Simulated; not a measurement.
**Er2AlAs3: what a guessed cell relaxes into**

The task: take a trial cell of Er2AlAs3 to zero force and stress.

Method: DFT PBE, scalar-relativistic, plane waves, PAW; 4f electrons in the core of a trivalent norm-conserving potential.

**1. The system as given**

Symmetry: P6/mmm, No. 191, hexagonal system. The conventional cell has a = 4.416 Å, b = 4.416 Å, c = 8.620 Å, α = 90.00°, β = 90.00°, γ = 120.00°. Er (site symmetry 6mm) has 1 Al at 2.23 Å in its first shell of neighbours. Al (site symmetry 6/mmm) has 6 As at 2.21 Å and 2 Er at 2.23 Å in its first shell of neighbours. As (site symmetry mmm) has 4 As at 2.21 Å and 2 Al at 2.21 Å in its first shell of neighbours.

Coordinates:

```
CELL_PARAMETERS angstrom
4.41557 0.00000 0.00000
-2.20778 3.82399 0.00000
0.00000 0.00000 8.61964
ATOMIC_POSITIONS crystal
Er 0.00000 0.00000 0.24118
Er 0.00000 0.00000 0.75882
Al 0.00000 0.00000 0.50000
As 0.50000 0.00000 0.50000
As 0.00000 0.50000 0.50000
As 0.50000 0.50000 0.50000
```

The cell is invented: random cell by space group and Wyckoff sites (P6/mmm, No. 191). The dimensions are guesses.

**2. The guess as it stands, on a coarse mesh**

input.yaml

```yaml
crystal:
  lattice:
    - [4.41556733, 0.0, 0.0]
    - [-2.20778366, 3.82399348, 0.0]
    - [0.0, 0.0, 8.6196433]
  atoms:
    - { symbol: Er, position: [0.0, 0.0, 0.24117568] }
    - { symbol: Er, position: [0.0, 0.0, 0.75882432] }
    - { symbol: Al, position: [0.0, 0.0, 0.5] }
    - { symbol: As, position: [0.5, 0.0, 0.5] }
    - { symbol: As, position: [0.0, 0.5, 0.5] }
    - { symbol: As, position: [0.5, 0.5, 0.5] }
basis:
  ecutwfc: 770
kpoints:
  mp_grid: { grid: [6, 6, 2] }
hamiltonian:
  xc: pbe
  pseudopotentials:
    kind: paw
    paw: { Er: "pseudopotentials/pbe/nc/lanthanide_3plus/Er.nc.paw" }
scf:
  occupations: { method: gaussian, width: 0.1 }
  lower_state_search: "off"
output:
  forces: true
  stress: true
  eigenvalues: true
```

Started as:

```console
> dft run input.yaml --threads 1 --pin off --max-ram 2560MiB --backend cpu --events-out ev --progress --plain --runs-dir out
```

The program printed, cut to the lines that bear on the results:

```text
[...]
SCF converged after 10 iterations
Free energy (F): -17545.813382 eV
[...]
E sigma→0 (E₀):  -17545.803507 eV
Entropy (-TS):   -0.019751 eV (-3.292 meV/atom)
Fermi energy:    10.099581 eV
[...]
--- Forces (eV/Å), atoms counted from 1 ---
  atom   1  Er    -0.00000000     0.00000000    -7.26939614
  atom   2  Er    -0.00000000     0.00000000     7.26939614
  atom   3  Al    -0.00000000     0.00000000     0.00000000
  atom   4  As     0.00000000     0.00000000     0.00000000
  atom   5  As     0.00000000     0.00000000     0.00000000
  atom   6  As     0.00000000     0.00000000     0.00000000
[...]
--- Stress (GPa, compression-positive) ---
       63.160632       0.000000       0.000000
        0.000000      63.160632       0.000000
        0.000000       0.000000      30.195000
  P = ⅓ Tr σ = 52.1721 GPa (521.721 kbar)
--- Band table (eV; the first three rows and the last of 14) ---
[...]
```

Run time: 13 s. Hardware: 1 thread of Arm Neoverse V2, shared host; peak memory 0.53 GiB.

Read-out: pressure 52.2 GPa, largest force 7.27 eV/Å, gap on this mesh none (metal). A cheap, loose relaxation comes first.

**3. Coarse relaxation**

input.yaml, as its differences from that of step 2:

```diff
@@ -28 +28,6 @@
   eigenvalues: true
+relax:
+  adjacent_minimum: "off"
+  f_tol: 0.04
+  max_steps: 70
+  cell: { stress_tol: 0.4 }
```

Started as:

```console
> dft run input.yaml --threads 1 --pin off --max-ram 2560MiB --backend cpu --events-out ev --progress --plain --runs-dir out
```

The program printed:

```text
Warning: RAYON_NUM_THREADS=1 ignored (pool sized by the plan → 1); use --threads N
Er: read from a norm-conserving record beside PAW files; such a site has no one-centre terms, and under a hybrid no exact exchange with its core (scaled_semilocal), whatever hamiltonian.pseudopotentials.frozen_core_exchange says
Engine: dft, aarch64-unknown-linux-gnu
Pseudopotentials: kind: paw
Pseudopotential: Er, nc, valence charge 11, recommended cutoff 761.918815 eV (normal), <dir>
Pseudopotential: Al, paw, valence charge 3, recommended cutoff 420 eV (normal), Al.paw
Pseudopotential: As, paw, valence charge 15, recommended cutoff 420 eV (normal), As.paw
Functional definition: PBE
  parameter kappa = 0.804
  parameter beta = 0.06672455060314922
  exchange = pbe_x(kappa = kappa, mu = beta*pi^2/3)
  correlation = pbe_c(beta = beta)
Crystal: 6 atoms, lattice volume = 145.544 Å³
Basis set: ecut = 770 eV, 6987 PW (Γ), exchange–correlation on 80×80×160 points (8 copies of the dense FFT grid, shifted against one another)
Bands: 42, of which v1, the nominal top of the filled ones, is band 35 counted from 1 (34 counted from 0)
Symmetry: 24 space group operations
Space group: P6/mmm (ITA 191), of the structure as read, at distance tolerance 5.3e-5 Å
k-points: 14 of 72
Non-local potential: Er, projectors of the file, l = 0: 2, l = 1: 2, l = 2: 2, l = 3: 1
Non-local potential: Al, projectors of the file, l = 0: 2, l = 1: 2, l = 2: 1
Non-local potential: As, projectors of the file, l = 0: 2, l = 1: 2, l = 2: 3, l = 3: 1
PAW form: soft (Blöchl's): semilocal exchange-correlation on the pseudo side does not see the compensation charge
PAW one-centre angular grid: Al, 110 points (default); XC on 64 Gauss nodes
PAW one-centre angular grid: As, 590 points (default); XC on 64 Gauss nodes
Initial density: superposition of atomic densities (chi_scale 0.1, normalization cell, long waves kept (reshape's long-wave potential 0.56 eV rms))
Initial wavefunctions: pseudopotential atomic-orbital guess
Functional: x = pbe(κ = 0.804, μ = 0.2195149727645171), c = pbe(β = 0.06672455060314922)
SCF iter   1: F=—  HF=-17550.695048 eV  |F-HF|=—  |Δ(HF+E_count)|=         —  Δρ=7.15e-2  dr2=2.58e1  ethr=3.10e-3  ⟨swp⟩=6.6  Hψ=2359  notcnv=0
preconditioner: auto → LDOS  [insulator: Δε(μ)=0.109 eV  Ē_g=6.217 eV  σ=0.100 eV  W_gap=0.54  n_scr=36 (ndim 8)  ℏωp=14.5 eV  f_vac=0.121  D(μ)=3.63/eV (n_scr^D=22)  ε∞_Penn≈6.4  β→1.0]
SCF iter   2: F=—  HF=-17546.244802 eV  |F-HF|=—  |Δ(HF+E_count)|=    4.45e0  Δρ=2.52e-2  dr2=2.93e0  ethr=3.10e-3  ⟨swp⟩=5.4  Hψ=1639  notcnv=0  defer=18
SCF iter   3: F=—  HF=-17545.835995 eV  |F-HF|=—  |Δ(HF+E_count)|=   4.09e-1  Δρ=6.22e-3  dr2=1.15e-1  ethr=3.10e-3  ⟨swp⟩=4.1  Hψ=1025  notcnv=0  defer=15
SCF iter   4: F=—  HF=-17545.824540 eV  |F-HF|=—  |Δ(HF+E_count)|=   1.15e-2  Δρ=2.34e-3  dr2=2.26e-2  ethr=1.65e-4  ⟨swp⟩=2.1  Hψ=1181  notcnv=0  defer=17
SCF iter   5: F=—  HF=-17545.814024 eV  |F-HF|=—  |Δ(HF+E_count)|=   1.05e-2  Δρ=1.13e-3  dr2=7.17e-3  ethr=3.22e-5  ⟨swp⟩=2.0  Hψ=1028  notcnv=0  defer=17
SCF iter   6: F=—  HF=-17545.813505 eV  |F-HF|=—  |Δ(HF+E_count)|=   5.20e-4  Δρ=4.36e-4  dr2=1.03e-3  ethr=1.02e-5  ⟨swp⟩=2.1  Hψ=744  notcnv=0  defer=17
SCF iter   7: F=—  HF=-17545.813323 eV  |F-HF|=—  |Δ(HF+E_count)|=   1.81e-4  Δρ=1.19e-4  dr2=4.86e-5  ethr=1.48e-6  ⟨swp⟩=2.0  Hψ=727  notcnv=0  defer=17
SCF iter   8: F=—  HF=-17545.813382 eV  |F-HF|=—  |Δ(HF+E_count)|=   5.90e-5  Δρ=4.11e-5  dr2=1.04e-5  ethr=6.95e-8  ⟨swp⟩=2.0  Hψ=964  notcnv=0  defer=17
SCF iter   9: F=—  HF=-17545.813382 eV  |F-HF|=—  |Δ(HF+E_count)|=   6.14e-8  Δρ=9.65e-6  dr2=8.37e-7  ethr=1.49e-8  ⟨swp⟩=1.9  Hψ=657  notcnv=0  defer=17
SCF iter  10: F=-17545.813382 eV  HF=-17545.813382 eV  |F-HF|=8.41e-9  |Δ(HF+E_count)|=   5.47e-8  Δρ=1.85e-6  dr2=1.39e-8  ethr=1.43e-10  ⟨swp⟩=14.0  Hψ=3280  notcnv=0
SCF 1 converged in 10 iterations: F = -17545.813382 eV  dr2 = 1.39e-8
relax step   1: F+E_penalty+E_count = -17545.81338235 eV  Δ(F+E_penalty+E_count) = +0.000e0 eV  max|allowed force component| = 7.269e0 eV/Å  Δτ_max = 0.0000 Å  P = +52.172 GPa  Ω = 145.544 Å³  (10 SCF iters, dr2 threshold 1.00e-7 eV, accepted)
Crystal: 6 atoms, lattice volume = 162.954 Å³
Basis set: ecut = 770 eV, 7923 PW (Γ), exchange–correlation on 80×80×160 points (8 copies of the dense FFT grid, shifted against one another)
Initial density: handed on by an earlier stage of this run
Initial wavefunctions: those handed on with the density
iter 1 solved again at ethr=1.94e-3 eV; its pass at ethr=3.10e-3 eV (dr2=1.36e0 eV) is discarded
SCF iter   1: F=—  HF=-17552.521056 eV  |F-HF|=—  |Δ(HF+E_count)|=         —  Δρ=1.64e-2  dr2=1.36e0  ethr=1.94e-3  ⟨swp⟩=1.1  Hψ=3236  notcnv=0
preconditioner: auto → LDOS  [insulator: Δε(μ)=0.172 eV  Ē_g=5.909 eV  σ=0.100 eV  W_gap=0.59  n_scr=36 (ndim 8)  ℏωp=13.3 eV  f_vac=0.047  D(μ)=6.33/eV (n_scr^D=36)  ε∞_Penn≈6.1  β→1.0]
SCF iter   2: F=—  HF=-17552.289421 eV  |F-HF|=—  |Δ(HF+E_count)|=   2.32e-1  Δρ=7.72e-3  dr2=1.73e-1  ethr=1.94e-3  ⟨swp⟩=3.1  Hψ=921  notcnv=0
SCF iter   3: F=—  HF=-17552.266316 eV  |F-HF|=—  |Δ(HF+E_count)|=   2.31e-2  Δρ=3.71e-3  dr2=1.38e-1  ethr=2.47e-4  ⟨swp⟩=3.1  Hψ=971  notcnv=0  defer=21
SCF iter   4: F=—  HF=-17552.248084 eV  |F-HF|=—  |Δ(HF+E_count)|=   1.82e-2  Δρ=1.52e-3  dr2=7.28e-3  ethr=1.97e-4  ⟨swp⟩=1.9  Hψ=642  notcnv=0  defer=21
SCF iter   5: F=—  HF=-17552.247968 eV  |F-HF|=—  |Δ(HF+E_count)|=   1.15e-4  Δρ=7.63e-4  dr2=5.54e-3  ethr=1.04e-5  ⟨swp⟩=2.0  Hψ=813  notcnv=0  defer=21
SCF iter   6: F=—  HF=-17552.247195 eV  |F-HF|=—  |Δ(HF+E_count)|=   7.74e-4  Δρ=2.30e-4  dr2=1.68e-4  ethr=7.92e-6  ⟨swp⟩=2.0  Hψ=674  notcnv=0  defer=21
SCF iter   7: F=—  HF=-17552.247238 eV  |F-HF|=—  |Δ(HF+E_count)|=   4.27e-5  Δρ=9.82e-5  dr2=3.46e-5  ethr=2.40e-7  ⟨swp⟩=2.0  Hψ=1061  notcnv=0  defer=21
SCF iter   8: F=—  HF=-17552.247221 eV  |F-HF|=—  |Δ(HF+E_count)|=   1.66e-5  Δρ=3.22e-5  dr2=2.88e-6  ethr=4.94e-8  ⟨swp⟩=2.0  Hψ=1030  notcnv=0  defer=21
SCF iter   9: F=-17552.247221 eV  HF=-17552.247221 eV  |F-HF|=8.89e-8  |Δ(HF+E_count)|=   1.70e-7  Δρ=8.92e-6  dr2=2.07e-7  ethr=8.57e-10  ⟨swp⟩=12.8  Hψ=3050  notcnv=0
SCF 2 converged in 9 iterations: F = -17552.247221 eV  dr2 = 2.07e-7
relax step   2: F+E_penalty+E_count = -17552.24722114 eV  Δ(F+E_penalty+E_count) = -6.434e0 eV  max|allowed force component| = 3.062e0 eV/Å  Δτ_max = 0.1640 Å  P = +27.851 GPa  Ω = 162.954 Å³  energy of the carried Pulay correction = -5.088e-4 eV  (9 SCF iters, dr2 threshold 6.00e-7 eV, accepted)
Crystal: 6 atoms, lattice volume = 178.899 Å³
Basis set: ecut = 770 eV, 8631 PW (Γ), exchange–correlation on 80×80×160 points (8 copies of the dense FFT grid, shifted against one another)
iter 1 solved again at ethr=4.92e-4 eV; its pass at ethr=3.10e-3 eV (dr2=3.44e-1 eV) is discarded
SCF iter   1: F=—  HF=-17555.491720 eV  |F-HF|=—  |Δ(HF+E_count)|=         —  Δρ=9.52e-3  dr2=3.46e-1  ethr=4.92e-4  ⟨swp⟩=1.0  Hψ=3137  notcnv=0
preconditioner: auto → LDOS  [metal: Δε(μ)=0.063 eV  Ē_g=5.512 eV  σ=0.100 eV  W_gap=0.31  n_scr=36 (ndim 8)  ℏωp=12.7 eV  f_vac=0.016  D(μ)=6.84/eV (n_scr^D=54)  β→1.0]
SCF iter   2: F=—  HF=-17555.415381 eV  |F-HF|=—  |Δ(HF+E_count)|=   7.63e-2  Δρ=4.06e-3  dr2=9.70e-2  ethr=4.92e-4  ⟨swp⟩=3.3  Hψ=928  notcnv=0
SCF iter   3: F=—  HF=-17555.410019 eV  |F-HF|=—  |Δ(HF+E_count)|=   5.36e-3  Δρ=2.09e-3  dr2=2.06e-2  ethr=1.39e-4  ⟨swp⟩=2.2  Hψ=866  notcnv=0  defer=5
SCF iter   4: F=—  HF=-17555.408332 eV  |F-HF|=—  |Δ(HF+E_count)|=   1.69e-3  Δρ=1.12e-3  dr2=1.27e-2  ethr=2.94e-5  ⟨swp⟩=3.0  Hψ=1111  notcnv=0  defer=5
SCF iter   5: F=—  HF=-17555.406186 eV  |F-HF|=—  |Δ(HF+E_count)|=   2.15e-3  Δρ=4.76e-4  dr2=1.44e-3  ethr=1.82e-5  ⟨swp⟩=3.0  Hψ=1038  notcnv=0  defer=5
SCF iter   6: F=—  HF=-17555.405963 eV  |F-HF|=—  |Δ(HF+E_count)|=   2.23e-4  Δρ=1.65e-4  dr2=1.31e-4  ethr=2.05e-6  ⟨swp⟩=2.8  Hψ=974  notcnv=0  defer=5
SCF iter   7: F=—  HF=-17555.405977 eV  |F-HF|=—  |Δ(HF+E_count)|=   1.47e-5  Δρ=6.10e-5  dr2=1.98e-5  ethr=1.88e-7  ⟨swp⟩=2.0  Hψ=1027  notcnv=0  defer=9
SCF iter   8: F=—  HF=-17555.405975 eV  |F-HF|=—  |Δ(HF+E_count)|=   1.98e-6  Δρ=1.64e-5  dr2=1.45e-6  ethr=2.83e-8  ⟨swp⟩=3.0  Hψ=1109  notcnv=0  defer=9
SCF iter   9: F=-17555.405975 eV  HF=-17555.405976 eV  |F-HF|=7.47e-8  |Δ(HF+E_count)|=   9.46e-8  Δρ=4.87e-6  dr2=1.47e-7  ethr=8.57e-10  ⟨swp⟩=10.4  Hψ=2675  notcnv=0
SCF 3 converged in 9 iterations: F = -17555.405975 eV  dr2 = 1.47e-7
relax step   3: F+E_penalty+E_count = -17555.40597546 eV  Δ(F+E_penalty+E_count) = -3.159e0 eV  max|allowed force component| = 1.701e0 eV/Å  Δτ_max = 0.0935 Å  P = +14.896 GPa  Ω = 178.899 Å³  energy of the carried Pulay correction = -9.272e-4 eV  (9 SCF iters, dr2 threshold 6.00e-7 eV, accepted)
[... 13 lines left out ...]
relax step   4: F+E_penalty+E_count = -17557.14361486 eV  Δ(F+E_penalty+E_count) = -1.738e0 eV  max|allowed force component| = 6.843e-1 eV/Å  Δτ_max = 0.1119 Å  P = +6.455 GPa  Ω = 194.013 Å³  energy of the carried Pulay correction = -1.288e-3 eV  (8 SCF iters, dr2 threshold 6.00e-7 eV, accepted)
[... 12 lines left out ...]
relax step   5: F+E_penalty+E_count = -17557.78015777 eV  Δ(F+E_penalty+E_count) = -6.365e-1 eV  max|allowed force component| = 3.925e-1 eV/Å  Δτ_max = 0.0580 Å  P = +1.486 GPa  Ω = 207.730 Å³  energy of the carried Pulay correction = -1.589e-3 eV  (7 SCF iters, dr2 threshold 6.00e-7 eV, accepted)
[... 11 lines left out ...]
relax step   6: F+E_penalty+E_count = -17557.82367117 eV  Δ(F+E_penalty+E_count) = -4.351e-2 eV  max|allowed force component| = 1.093e-1 eV/Å  Δτ_max = 0.0402 Å  P = -0.171 GPa  Ω = 214.700 Å³  energy of the carried Pulay correction = -1.734e-3 eV  (6 SCF iters, dr2 threshold 6.00e-7 eV, accepted)
[... 11 lines left out ...]
relax step   7: F+E_penalty+E_count = -17557.82519349 eV  Δ(F+E_penalty+E_count) = -1.522e-3 eV  max|allowed force component| = 8.005e-3 eV/Å  Δτ_max = 0.0081 Å  P = -0.005 GPa  Ω = 213.856 Å³  energy of the carried Pulay correction = -1.717e-3 eV  (6 SCF iters, dr2 threshold 6.00e-7 eV, accepted)
[... 10 lines left out ...]
relax step   8: F+E_penalty+E_count = -17557.92089516 eV  Δ(F+E_penalty+E_count) = -9.570e-2 eV  max|allowed force component| = 7.756e-3 eV/Å  Δτ_max = 0.0000 Å  P = +0.519 GPa  Ω = 213.856 Å³  stress off target by 6.97e-1 GPa  SCF on the basis re-selected at this cell (its energy is not comparable with the rows above)  (5 SCF iters)
[... 12 lines left out ...]
relax step   9: F+E_penalty+E_count = -17557.92648215 eV  Δ(F+E_penalty+E_count) = -5.587e-3 eV  max|allowed force component| = 4.983e-4 eV/Å  Δτ_max = 0.0001 Å  P = +0.034 GPa  Ω = 216.637 Å³  energy of the carried Pulay correction = -4.731e-5 eV  (6 SCF iters, dr2 threshold 6.00e-7 eV, accepted)
iter 1 solved again at ethr=4.41e-7 eV; its pass at ethr=3.10e-3 eV (dr2=3.08e-4 eV) is discarded
SCF iter   1: F=—  HF=-17557.926563 eV  |F-HF|=—  |Δ(HF+E_count)|=         —  Δρ=8.09e-6  dr2=4.65e-8  ethr=4.41e-7  ⟨swp⟩=3.9  Hψ=4094  notcnv=0
eigensolver tolerance schedule: the retry pair's looser diagonalisation over-reported the residual by 6636.55 of it (diagonalisation noise at 16.65 of the residual, at the tolerance the schedule requests for it); recorded, not acted on — ethr = c·dr2/N_el stays at c = 1.0e-1
preconditioner: auto → LDOS  [metal: Δε(μ)=0.049 eV  Ē_g=4.984 eV  σ=0.100 eV  W_gap=0.26  n_scr=36 (ndim 8)  ℏωp=11.8 eV  f_vac=0.065  D(μ)=2.95/eV (n_scr^D=22)  β→1.0]
SCF iter   2: F=—  HF=-17557.926531 eV  |F-HF|=—  |Δ(HF+E_count)|=   3.19e-5  Δρ=1.85e-6  dr2=3.32e-8  ethr=6.64e-11  ⟨swp⟩=3.6  Hψ=1279  notcnv=0
SCF iter   3: F=-17557.926531 eV  HF=-17557.926531 eV  |F-HF|=4.02e-9  |Δ(HF+E_count)|=   1.18e-8  Δρ=8.40e-7  dr2=2.80e-9  ethr=5.49e-12  ⟨swp⟩=6.0  Hψ=2802  notcnv=0
SCF 10 converged in 3 iterations: F = -17557.926531 eV  dr2 = 2.80e-9
relax step  10: F+E_penalty+E_count = -17557.92653067 eV  Δ(F+E_penalty+E_count) = -4.852e-5 eV  max|allowed force component| = 5.255e-4 eV/Å  Δτ_max = 0.0000 Å  P = +0.034 GPa  Ω = 216.637 Å³  stress off target by 5.33e-2 GPa  SCF on the basis re-selected at this cell (its energy is not comparable with the rows above)  (3 SCF iters)
basis re-selected at this cell: Δ(F+E_penalty+E_count) = -4.852e-5 eV, ΔP = +0.000 GPa vs the last step (what re-selecting the basis moved, of the pressure what is left beyond the Pulay correction that the steps carried, after the strain that the cell walked since its last selection, with what the two solves' SCF thresholds leave and, on support functions, any second-order correction that the steps lacked; it is no measure of the basis error at this ecutwfc). This SCF's stress stands 5.33e-2 GPa from its target on what of the cell is left free (relax.cell.stress_tol is 4.00e-1 GPa) and its largest allowed force component is 5.25e-4 eV/Å (relax.f_tol is 4.00e-2 eV/Å): within both
SCF converged after 3 iterations
Free energy (F): -17557.926531 eV
Harris-Foulkes:  -17557.926531 eV  (|F-HF|=4.02e-9)
Internal energy: -17557.911762 eV  (E = F + TS)
E sigma→0 (E₀):  -17557.919147 eV
Entropy (-TS):   -0.014768 eV (-2.461 meV/atom)
Fermi energy:    5.807604 eV
--- Per-component energies (eV) ---
  E_band       = -1316.897843
  E_kinetic    = 928.664230
  E_local      = -11811.370463  (includes V_loc(G=0)·N_el)
  E_nonlocal   = -2012.392990
  E_hartree    = 5778.979536
  E_xc         = -899.037859
  E_vxc        = -674.419635  (∫ρ·V_xc dr)
  E_paw        = -5971.577465  (= ΣΔE_a)
  E_vpaw       = 694.657378  (= ΣTr[D̂ρ^β])
  E_aug_tail   = -0.000010  (compensation charges beyond the density's cutoff)
  E_ewald      = -3571.176739
  E_smearing   = -0.014768  (= −TS)
  E_closure    = 0.000000  (closes the sum)
  Σ components = -17557.926531   (vs F -17557.926531, Δ=0.00e0)
--- Forces (eV/Å), atoms counted from 1 ---
  atom   1  Er     0.00000000     0.00000000     0.00052546
  atom   2  Er     0.00000000    -0.00000000    -0.00052546
  atom   3  Al     0.00000000    -0.00000000     0.00000000
  atom   4  As    -0.00000000     0.00000000     0.00000000
  atom   5  As     0.00000000     0.00000000     0.00000000
  atom   6  As     0.00000000     0.00000000     0.00000000
  max |Σ_I F_I| component: 7.36e-30 eV/Å
--- Stress (GPa, compression-positive) ---
        0.024096      -0.000000       0.000000
       -0.000000       0.024096       0.000000
        0.000000       0.000000       0.053296
  P = ⅓ Tr σ = 0.0338 GPa (0.338 kbar)
--- Band table (eV; the first three rows and the last of 14) ---
  k-point 0: bands = ["-46.8199", "-46.8021", "-30.3187", "-30.3079", "-30.3079", "-30.2419", "-30.2419", "-30.1996", "-30.1887", "-30.1620", "-30.1620", "-30.1504", "-30.1407", "-30.1407", "-30.1349", "-30.1066", "-30.1066", "-20.6520", "-20.6520", "-20.6207", "-20.6207", "-20.5283", "-20.2317", "-8.2300", "-3.2231", "-3.2231", "-0.6126", "0.1563", "0.1563", "1.0285", "1.6988", "3.6775", "5.5379", "5.5379", "6.0580", "6.5132", "6.7007", "6.7007", "6.8791", "6.8791", "7.1056", "7.1056"]
  k-point 1: bands = ["-46.8198", "-46.8022", "-30.3187", "-30.3079", "-30.3079", "-30.2419", "-30.2419", "-30.1996", "-30.1887", "-30.1620", "-30.1620", "-30.1504", "-30.1407", "-30.1407", "-30.1349", "-30.1066", "-30.1066", "-20.6519", "-20.6519", "-20.6208", "-20.6208", "-20.5241", "-20.2362", "-8.2275", "-3.2230", "-3.2230", "-0.6125", "0.1614", "0.1614", "0.8159", "2.0587", "4.1832", "5.1742", "5.2188", "5.4352", "5.4352", "6.1195", "6.1195", "7.4276", "7.4276", "7.7663", "7.7663"]
  k-point 2: bands = ["-46.8199", "-46.8021", "-30.3145", "-30.3064", "-30.3011", "-30.2460", "-30.2422", "-30.2055", "-30.1865", "-30.1622", "-30.1606", "-30.1484", "-30.1426", "-30.1412", "-30.1358", "-30.1101", "-30.1073", "-20.6526", "-20.6522", "-20.6212", "-20.6208", "-20.5282", "-20.2316", "-8.0636", "-4.0782", "-3.3993", "-0.4859", "0.5222", "0.6875", "1.2083", "2.6150", "3.9403", "4.9219", "5.3956", "5.9927", "6.4156", "6.6389", "6.6686", "6.7160", "6.8042", "6.9932", "7.2723"]
  k-point 13: bands = ["-46.8198", "-46.8022", "-30.2984", "-30.2833", "-30.2833", "-30.2487", "-30.2487", "-30.2456", "-30.1714", "-30.1714", "-30.1521", "-30.1506", "-30.1417", "-30.1417", "-30.1306", "-30.1306", "-30.1123", "-20.6535", "-20.6535", "-20.6223", "-20.6223", "-20.5237", "-20.2358", "-6.5492", "-6.5492", "-4.5651", "0.6852", "2.1031", "2.1031", "2.7844", "2.9110", "2.9110", "5.6903", "5.6903", "5.8491", "6.5555", "6.7623", "6.7623", "7.0684", "7.1380", "7.1380", "7.2933"]
--- Relaxed structure (8 steps of the walk, 8 accepted, 2 SCFs on fresh bases) ---
  F+E_penalty+E_count = -17557.92653067 eV   max|allowed force component| = 5.255e-4 eV/Å   (the final SCF, on the basis selected at the relaxed cell)
  cell:  # Å, volume = 216.6368 Å³
    - [5.379763039284237, -3.5171104801517535e-9, 0.0]
    - [-2.6898815165962118, 4.659011460119285, 0.0]
    - [0.0, 0.0, 8.643213486403534]
  atoms:
    - { symbol: Er, position: [1.926488496941417e-36, -1.0099103965882957e-35, 0.1878903848484919] }
    - { symbol: Er, position: [2.2610306413943884e-35, -2.688722483103709e-35, 0.812109615151508] }
    - { symbol: Al, position: [-1.6501170190010756e-34, -1.1135245815404015e-34, 0.5] }
    - { symbol: As, position: [0.5, 0.0, 0.5] }
    - { symbol: As, position: [-5.551115123125783e-17, 0.49999999999999994, 0.5] }
    - { symbol: As, position: [0.5, 0.49999999999999983, 0.5] }
```

Run time: 2.2 min. Hardware: 1 thread of Arm Neoverse V2, shared host; peak memory 0.7 GiB.

Step by step:

```csv
step,energy from step 1 (eV/cell),largest force component (eV/Å),pressure (GPa),volume (Å³)
1,0.0000,7.2694,52.17,145.54
2,-6.4338,3.0616,27.85,162.95
3,-9.5926,1.7010,14.90,178.90
4,-11.3302,0.6843,6.45,194.01
5,-11.9668,0.3925,1.49,207.73
6,-12.0103,0.1093,-0.17,214.70
7,-12.0118,0.0080,-0.01,213.86
8,-12.1075,0.0078,0.52,213.86
9,-12.1131,0.0005,0.03,216.64
10,-12.1131,0.0005,0.03,216.64
```

Step 1 is the start. Steps 8, 10 each repeat the geometry before them on a plane-wave basis chosen anew, so the energy can jump there without any move.

|  | before | after | change |
| --- | --- | --- | --- |
| a (Å) | 4.416 | 5.380 | +21.8 % |
| b (Å) | 4.416 | 5.380 | +21.8 % |
| c (Å) | 8.620 | 8.643 | +0.3 % |
| volume (Å³/atom) | 24.26 | 36.11 | +48.8 % |
| shortest distance (Å) | 2.208 | 2.690 | +21.8 % |
| space group (0.01 Å) | P6/mmm | P6/mmm | same |

Forces and stress were held to the start's 24 operations: a distortion of lower symmetry was not tested.

(Part 1 of 2 ends here.)
